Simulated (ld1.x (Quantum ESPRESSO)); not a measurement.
# Co: generating and testing an RRKJ potential

Do these settings give a usable potential? It is generated, then checked for transferability, scattering, ghosts and hardness.

Program: ld1.x (Quantum ESPRESSO) 7.5. Reference atom: PBE, scalar-relativistic, spherical and spin-unpolarised. All values are calculated.

### Step 1. Starting point

The settings as typed:

```json
{"element": "cobalt (Co, Z = 27)", "type": "norm-conserving RRKJ (Kleinman–Bylander form)", "frozen core": "[Ne]", "valence charge": "17", "reference configuration": "3s2 3p6 3d7.5 4s1.5 4p0", "partial waves": "3p (bound): rc 1.05 bohr; 3d (bound): rc 1.05 bohr; 3s (bound): rc 1.20 bohr", "occupied shells without a wave": "4s", "local potential": "the s channel", "core correction": "a·sin(br)/r model core inside 0.95 bohr"}
```

### Step 2. The generation run

Contents of Co.in:

```
 &input
   title='Co', zed=27., rel=1, dft='PBE', iswitch=3,
   config='[Ar] 3d7.5 4s1.5 4p0',
   nld=3, rlderiv=1.30, eminld=-9.0, emaxld=5.0, deld=0.04
 /
 &inputp
   pseudotype=2, tm=.false., lloc=0,
   nlcc=.true., rcore=0.95,
   file_pseudopw='Co.UPF', file_wfcaegen='ae.wfc', file_wfcncgen='nc.wfc', file_beta='beta', file_chi='chi'
 /
3
3P  2  1   6.00   0.00  1.05  1.05  0.0
3D  3  2   7.50   0.00  1.05  1.05  0.0
3S  1  0   2.00   0.00  1.20  1.20  0.0
 &test
   configts(1)='3s2 3p6 3d7.5 4s1.5 4p0'
 /
```

The run is started by

```console
ld1.x < Co.in > Co.out
```

What the program wrote to Co.out (without the banner and most projector matrices):

```text
     Program LD1 v.7.5
     --------------------------- All-electron run ----------------------------

     Co
     scalar relativistic calculation

     atomic number is 27.00
     dft =PBE   lsd =0 sic =0 latt =0  beta=0.20 tr2=1.0E-14
     Exchange-correlation= PBE
                           (   1   4   3   4   0   0   0)
     mesh =1193 r(mesh) =  99.89935 a.u. xmin = -7.00 dx = 0.01250
     1 Ry =  13.60569312 eV, c = 137.03599908

     n l     nl                  e(Ry)          e(Ha)          e(eV)
     1 0     1S 1( 2.00)      -557.8930      -278.9465     -7590.5215
     2 0     2S 1( 2.00)       -65.8623       -32.9311      -896.1022
     2 1     2P 1( 6.00)       -56.3787       -28.1893      -767.0710
     3 0     3S 1( 2.00)        -7.3358        -3.6679       -99.8083
     3 1     3P 1( 6.00)        -4.6389        -2.3195       -63.1156
     3 2     3D 1( 7.50)        -0.4442        -0.2221        -6.0440
     4 0     4S 1( 1.50)        -0.3594        -0.1797        -4.8905
     4 1     4P 1( 0.00)        -0.0754        -0.0377        -1.0256

     final scf error:  6.3E-15 reached in  26 iterations

     Etot =   -2786.365447 Ry,   -1393.182723 Ha,  -37910.433198 eV

     Ekin =    2822.314687 Ry,    1411.157344 Ha,   38399.547529 eV
     Encl =   -6679.464472 Ry,   -3339.732236 Ha,  -90878.743838 eV
     Eh   =    1189.639724 Ry,     594.819862 Ha,   16185.873017 eV
     Exc  =    -118.855386 Ry,     -59.427693 Ha,   -1617.109906 eV

     normalization and overlap integrals

     s(1S/1S) =  1.000000  <r> =   0.0562  <r2> =    0.0042  r(max) =   0.0366
     s(2S/2S) =  1.000000  <r> =   0.2554  <r2> =    0.0770  r(max) =   0.2131
     s(2P/2P) =  1.000000  <r> =   0.2249  <r2> =    0.0621  r(max) =   0.1723
     s(3S/3S) =  1.000000  <r> =   0.7755  <r2> =    0.6950  r(max) =   0.6731
     s(3P/3P) =  1.000000  <r> =   0.8195  <r2> =    0.7940  r(max) =   0.6816
     s(3D/3D) =  1.000000  <r> =   1.1238  <r2> =    1.7576  r(max) =   0.6731
     s(4S/4S) =  1.000000  <r> =   3.0006  <r2> =   10.5685  r(max) =   2.3790
     s(4P/4P) =  1.000000  <r> =   4.7731  <r2> =   27.8398  r(max) =   3.4614

     ------------------------ End of All-electron run ------------------------

     --------------------- Generating NC pseudopotential ---------------------

      Generating local pot.: lloc=0, matching radius rcloc =   1.2000

      Computing core charge for nlcc:

       r > 0.96 : true rho core
       r < 0.96 : rho core = a sin(br)/r    a=   0.02  b=   3.08

      Integrated core pseudo-charge :   1.47

      Wfc   3P  rcut= 1.056  Estimated cut-off energy=      161.27 Ry
      This function has    0 nodes for 0 < r <    1.056

      Wfc   3D  rcut= 1.056  Estimated cut-off energy=      208.57 Ry
      This function has    0 nodes for 0 < r <    1.056

     ------------------- End of pseudopotential generation -------------------

     [... the all-electron block is printed once more ...]


     Computing logarithmic derivative in   1.29749
     Computing logarithmic derivative in   1.29749
     Computing the partial wave expansion
       no projector for channel:   0
     R is outside the sphere for l=    1 j= 0.00
     R is outside the sphere for l=    2 j= 0.00

     ---------------------- Testing the pseudopotential ----------------------

     Co
     scalar relativistic calculation

     atomic number is 27.00   valence charge is 17.00
     dft =PBE   lsd =0 sic =0 latt =0  beta=0.20 tr2=1.0E-14
     mesh =1193 r(mesh) =  99.89935 xmin = -7.00 dx = 0.01250

     n l     nl             e AE (Ry)        e PS (Ry)    De AE-PS (Ry)
     1 0     3S   1( 2.00)       -7.33578       -7.33578       -0.00000
     2 1     3P   1( 6.00)       -4.63891       -4.63892        0.00001
     3 2     3D   1( 7.50)       -0.44423       -0.44423        0.00000
     2 0     4S   1( 1.50)       -0.35944       -0.40506        0.04562  !
     3 1     4P   1( 0.00)       -0.07538       -0.07956        0.00418

     eps = 6.4E-15  iter = 23

     Etot =   -2786.365447 Ry,   -1393.182723 Ha,  -37910.433198 eV
     Etotps =  -291.878353 Ry,    -145.939177 Ha,   -3971.207306 eV

     Ekin =     157.518837 Ry,      78.759419 Ha,    2143.152958 eV
     Encl =    -615.416921 Ry,    -307.708460 Ha,   -8373.173769 eV
     Ehrt =     253.775106 Ry,     126.887553 Ha,    3452.786217 eV
     Ecxc =     -30.372802 Ry,     -15.186401 Ha,    -413.243020 eV
     (Ecc =      -0.457859 Ry,      -0.228929 Ha,      -6.229484 eV)
     Epseu=     -57.382574 Ry,     -28.691287 Ha,    -780.729691 eV

     ---------------------- End of pseudopotential test ----------------------
```

Wall time 1.9 s (1 thread, shared host). This counts the later configuration tests of the new file too.

Partial waves on a coarse radial grid (AE all-electron, PS pseudo):

```tsv
r (bohr)	3d AE	3d PS	3s AE	3s PS
0.060	0.0235	0.0042	0.1535	0.1421
0.120	0.1178	0.0324	-0.4779	0.2827
0.180	0.2600	0.1013	-0.6735	0.4204
0.240	0.4153	0.2161	-0.4753	0.5537
0.300	0.5601	0.3685	-0.0920	0.6810
0.360	0.6825	0.5399	0.3211	0.8002
0.420	0.7787	0.7068	0.6803	0.9087
0.480	0.8491	0.8473	0.9528	1.0035
0.540	0.8958	0.9464	1.1338	1.0807
0.600	0.9221	0.9995	1.2338	1.1364
0.660	0.9318	1.0113	1.2681	1.1673
0.720	0.9287	0.9931	1.2535	1.1711
0.780	0.9159	0.9583	1.2045	1.1479
0.840	0.8960	0.9183	1.1332	1.1003
0.900	0.8713	0.8798	1.0490	1.0331
0.960	0.8433	0.8452	0.9588	0.9528
1.020	0.8133	0.8134	0.8675	0.8659
1.080	0.7822	0.7822	0.7785	0.7782
1.140	0.7507	0.7507	0.6939	0.6939
1.200	0.7193	0.7193	0.6151	0.6151
1.260	0.6884	0.6884	0.5427	0.5427
1.320	0.6583	0.6583	0.4770	0.4770
1.380	0.6290	0.6290	0.4178	0.4178
1.440	0.6008	0.6008	0.3649	0.3649
1.500	0.5737	0.5737	0.3179	0.3179
1.560	0.5477	0.5477	0.2764	0.2764
```

(Part 1 of 2 ends here.)
